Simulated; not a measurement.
Consider vertical energies of changing the electron count of C2H6Al2, SMILES C[CH]1[AlH][AlH]1 (the DFT code, driven from Python).

`c2h6al2.py`
```python
"""Vertical ionisation energy and electron affinity of C2H6Al2."""

import dft as az


def energy(molecule, charge=0, unpaired=0):
    calc = molecule.calculation().basis(gaussian="def2-SVPD").functional("r2SCAN")
    if charge:
        calc = calc.charge(charge)
    if unpaired:
        calc = calc.spin("collinear", total=unpaired)
    return calc.run().report["free_energy_ev"]

GEOMETRY = """
C    -1.07490    0.64410   -0.29130
C    -0.16790   -0.49760   -0.29610
Al    0.59180   -0.90770    1.46710
Al    1.81400   -0.00860   -0.61100
H    -0.71900    1.54010    0.25980
H    -1.29820    1.03130   -1.35090
H    -2.06660    0.38300    0.14370
H    -0.49330   -1.35590   -0.87250
H     0.54710   -1.39150    3.03770
H     2.95020    0.51160   -1.48380
"""

system = az.Crystal.molecule()
for line in GEOMETRY.strip().splitlines():
    symbol, *xyz = line.split()
    system = system.atom(symbol, [float(v) for v in xyz])

# total-energy differences at one geometry
parent = energy(system, 0, 0)
cation = energy(system, 1, 1)
print(f"E(N)   = {parent:.5f} eV")
print(f"E(N-1) = {cation:.5f} eV  (1 unpaired)")
print(f"vertical ionisation energy {cation - parent:.3f} eV")
anion = energy(system, -1, 1)
print(f"E(N+1) = {anion:.5f} eV  (1 unpaired)")
print(f"vertical electron affinity {parent - anion:.3f} eV" + ("" if anion < parent else " (unbound in this basis)"))
print(f"fundamental gap IP - EA = {cation + anion - 2 * parent:.3f} eV")
```

What does it cost to change the electron count at this fixed geometry?

At this unrelaxed geometry removing an electron costs 6.42 eV and adding one releases 0.94 eV.

The output:

Running `python c2h6al2.py` prints:
```text
E(N)   = -15354.31251 eV
E(N-1) = -15347.89160 eV  (1 unpaired)
vertical ionisation energy 6.421 eV
E(N+1) = -15355.25110 eV  (1 unpaired)
vertical electron affinity 0.939 eV
fundamental gap IP - EA = 5.482 eV
```

What to keep in mind:
- Total energies depend on the basis set; only differences at equal settings carry meaning.
- The geometry is a force-field or estimated start, not a minimum of this method, and the basis set is short of its limit. All parts are taken at fixed geometry, without zero-point energy. At an unrelaxed start these energies can be a whole eV from those at the minimum, and a small affinity can change sign.
- Run time: 51 s on 1 thread of Arm Neoverse V2, on a shared host, peak memory 0.38 GiB.

(Lines on the test bed's own set-up are left out of the output.)
